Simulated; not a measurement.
# C2H3N (SMILES CC#N): r2SCAN0/def2-TZVP

What is the electronic atomisation energy of C2H3N at r2SCAN0/def2-TZVP? 

The results are computed with an electronic-structure code.

57 further runs of the same task are left out: 3 that didn't finish, 54 set aside as unsound or not needed.

## 1. Starting point

The species is C2H3N (6 atoms), meant as a singlet with charge 0. SMILES: `CC#N`. The coordinates come from a PBE0-D4/def2-TZVP relaxation.

Bond lengths: C1–C2 1.449 Å, C2–N3 1.149 Å, C1–H4 1.091 Å, C1–H5 1.091 Å, C1–H6 1.091 Å. Angles: C1–C2–N3 180.0°, C2–C1–H4 110.1°, C2–C1–H5 110.1°, C2–C1–H6 110.1°, H4–C1–H5 108.8°, H4–C1–H6 108.8°, H5–C1–H6 108.8°.

## 2. A single-point energy at r2SCAN0/def2-TZVP

molecule.yaml

```yaml
crystal:
  periodic: [false, false, false]
  atoms:
    - {symbol: C, position_ang: [-0.280940, 0.335300, -0.214270]}
    - {symbol: C, position_ang: [0.554920, -0.662210, 0.423280]}
    - {symbol: "N", position_ang: [1.217610, -1.453160, 0.928690]}
    - {symbol: H, position_ang: [0.116120, 0.582760, -1.199830]}
    - {symbol: H, position_ang: [-1.297020, -0.044950, -0.329220]}
    - {symbol: H, position_ang: [-0.310690, 1.242250, 0.391350]}
basis:
  gaussian: {orbitals: def2-TZVP}
hamiltonian: {xc: {name: r2SCAN0}}
accuracy: high
output: {orbitals: {seedname: orbitals}}
```

Started as:

```sh
$ dft run molecule.yaml --threads 1 --pin off --max-ram 3480MiB --events-out events.jsonl --progress --plain --runs-dir runs
```

The program printed:

```text
Warning: RAYON_NUM_THREADS=1 ignored (pool sized by the plan → 1); use --threads N
Functional definition: r2SCAN0
  name "r2SCAN0"
  parameter a = 0.25
  parameter k0 = 0.174
  parameter k1 = 0.065
  parameter a1 = 4.9479
  exchange = (1 - a)*r2scan_x(k0 = k0, k1 = k1, a1 = a1) + a*exact_x
  correlation = r2scan_c
1892 factors; integrals over basis functions are off by at most 3.7e-9 eV
mean field evaluation 1: about -3606.4926 eV, gradient 4.7e1 eV
mean field evaluation 2: about -3604.9451 eV, gradient 5.3e1 eV
mean field evaluation 4: about -3611.0658 eV, gradient 1.3e0 eV
mean field evaluation 8: about -3611.0741 eV, gradient 2.1e-2 eV
mean field evaluation 16: about -3611.0741 eV, gradient 1.6e-7 eV
mean field -3611.07407951 eV, -132.7045247480 hartree, gradient 3.4e-8 eV, S^2 0.000000; 0 other end points of the search recorded, 0 dependent functions left out
reference -3611.07408004 eV, -132.7045247675 hartree; 11, 11 occupied and 100, 100 virtual orbitals, 1892 factors
Total energy: -3611.07408004 eV, -132.7045247675 hartree
```

It took 8.7 s on 1 thread of Arm Neoverse V1, shared host; peak memory 0.31 GiB.

## 3. The C atom, same level

input.yaml

```yaml
crystal:
  periodic: [false, false, false]
  atoms:
    - {symbol: C, position_ang: [0.000000, 0.000000, 0.000000]}
basis:
  gaussian: {orbitals: def2-TZVP}
magnetization: {spin_polarized: true, initial_magnetization: 2}
hamiltonian: {xc: {name: r2SCAN0}}
accuracy: high
```

Run the same way, it converges to -37.83406 Eh (log not shown).

## 4. The H atom at the same level

input.yaml

```yaml
crystal:
  periodic: [false, false, false]
  atoms:
    - {symbol: H, position_ang: [0.000000, 0.000000, 0.000000]}
basis:
  gaussian:
    orbitals: def2-TZVP
magnetization:
  spin_polarized: true
  initial_magnetization: 1
hamiltonian:
  xc: {name: r2SCAN0}
accuracy: high
```

Started as:

```sh
$ dft run input.yaml --threads 1 --pin off --max-ram 3480MiB --events-out events.jsonl --progress --plain --runs-dir runs
```

The program printed:

```text
Warning: RAYON_NUM_THREADS=1 ignored (pool sized by the plan → 1); use --threads N
Functional definition: r2SCAN0
  name "r2SCAN0"
  parameter a = 0.25
  parameter k0 = 0.174
  parameter k1 = 0.065
  parameter a1 = 4.9479
  exchange = (1 - a)*r2scan_x(k0 = k0, k1 = k1, a1 = a1) + a*exact_x
  correlation = r2scan_c
21 factors; integrals over basis functions are off by at most 4.9e-8 eV
mean field evaluation 1: about -13.5987 eV, gradient 5.1e-1 eV
mean field evaluation 2: about -13.6029 eV, gradient 6.3e-2 eV
mean field evaluation 4: about -13.6022 eV, gradient 9.3e-4 eV
mean field evaluation 8: about -13.6022 eV, gradient 3.3e-9 eV
mean field -13.60215026 eV, -0.4998698021 hartree, gradient 9.5e-10 eV, S^2 0.750000; 0 other end points of the search recorded, 0 dependent functions left out
reference -13.60215116 eV, -0.4998698354 hartree; 1, 0 occupied and 5, 6 virtual orbitals, 21 factors
Total energy: -13.60215116 eV, -0.4998698354 hartree
```

It took 0.44 s on 1 thread of Arm Neoverse V1, shared host.

## 5. The N atom

job.yaml

```yaml
basis:
  gaussian: {orbitals: def2-TZVP}
crystal:
  periodic: [false, false, false]
  atoms:
    - symbol: "N"
      position_ang: [0.000000, 0.000000, 0.000000]
magnetization: {spin_polarized: true, initial_magnetization: 3}
hamiltonian: {xc: {name: r2SCAN0}}
accuracy: high
```

Run the same way, it converges to -54.58145 Eh (log not shown).

## 6. Results

At r2SCAN0/def2-TZVP:

| quantity | value |
| --- | --- |
| molecule: total energy | -132.70452 Eh |
| molecule: HOMO energy | -9.66 eV |
| molecule: LUMO energy | 1.14 eV |
| molecule: HOMO–LUMO gap | 10.80 eV |
| C atom: total energy | -37.83406 Eh |
| C atom: ⟨S²⟩ | 2.007 |
| H atom: total energy | -0.49987 Eh |
| H atom: ⟨S²⟩ | 0.750 |
| N atom: total energy | -54.58145 Eh |
| N atom: ⟨S²⟩ | 3.755 |
| electronic atomisation energy | 25.996 eV |

What this shows: Taking the molecule apart into free atoms costs 26.00 eV (2508 kJ/mol), before zero-point energy and without spin-orbit coupling.
